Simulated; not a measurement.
# ThSb (P6_3/mmc, relaxed from a wurtzite start): a single-point run

Aim: a sound single-point run of ThSb (P6_3/mmc, relaxed from a wurtzite start). The structure is shown as the input types it.

Program: an electronic-structure code. Level of theory: DFT PBE, scalar-relativistic, plane waves, PAW. These are calculated values, not measurements.

## Step 1: The system as given

Symmetry: P6_3/mmc, No. 194, hexagonal system. Conventional cell: a = 5.429 Å, b = 5.429 Å, c = 6.278 Å, α = 90.00°, β = 90.00°, γ = 120.00°. Th (site symmetry -6m2) has 5 Sb at 3.13 to 3.14 Å as nearest neighbours. Sb (site symmetry -6m2) is surrounded by 5 Th at 3.13 to 3.14 Å.

Structure file:

```cif
data_structure
_symmetry_space_group_name_H-M 'P 1'
_symmetry_Int_Tables_number 1
_cell_length_a 5.4290
_cell_length_b 5.4290
_cell_length_c 6.2784
_cell_angle_alpha 90.000
_cell_angle_beta 90.000
_cell_angle_gamma 120.000
_cell_volume 160.26
loop_
_atom_site_label
_atom_site_type_symbol
_atom_site_fract_x
_atom_site_fract_y
_atom_site_fract_z
_atom_site_occupancy
Th1 Th 0.66667 0.33333 0.06260 1
Th2 Th 0.33333 0.66667 0.56260 1
Sb1 Sb 0.66667 0.33333 0.56260 1
Sb2 Sb 0.33333 0.66667 0.06260 1
```

## Step 2: Running it

File input.yaml:

```yaml
crystal:
  lattice:
    - [5.428967345008, 0.0, 0.0]
    - [-2.714483672504, 4.701623637093, 0.0]
    - [0.0, 0.0, 6.2784452569]
  atoms:
    - { symbol: Th, position: [0.6666666666667, 0.3333333333333, 0.0626] }
    - { symbol: Th, position: [0.3333333333333, 0.6666666666667, 0.5626] }
    - { symbol: Sb, position: [0.6666666666667, 0.3333333333333, 0.5626] }
    - { symbol: Sb, position: [0.3333333333333, 0.6666666666667, 0.0626] }
basis:
  ecutwfc: 420
  ecutrho_ratio: 4
kpoints:
  mp_grid: { grid: [1, 1, 1] }
hamiltonian:
  xc: pbe
scf:
  occupations: { method: gaussian, width: 0.05 }
  max_iter: 50
output:
  forces: true
  stress: true
```

Started as:

```console
> dft run input.yaml --threads 2 --pin off --max-ram 3072MiB --backend cpu --events-out ev --progress --plain --runs-dir out
```

What happens when this is run?

The program finished normally. That alone doesn't make the input a sound one.

The suspect setting: kpoints.mp_grid.grid is [1, 1, 1]. Band dispersion is ignored when only one k-point is used.

The test: set kpoints.mp_grid.grid to [8, 8, 6].

Run time: the run behind this (4 atoms in its input) took 0.78 s (wall time) on 2 threads of Arm Neoverse V2, with a peak memory of 0.34 GiB. The host was shared, so the time is rough. The program was a development build.
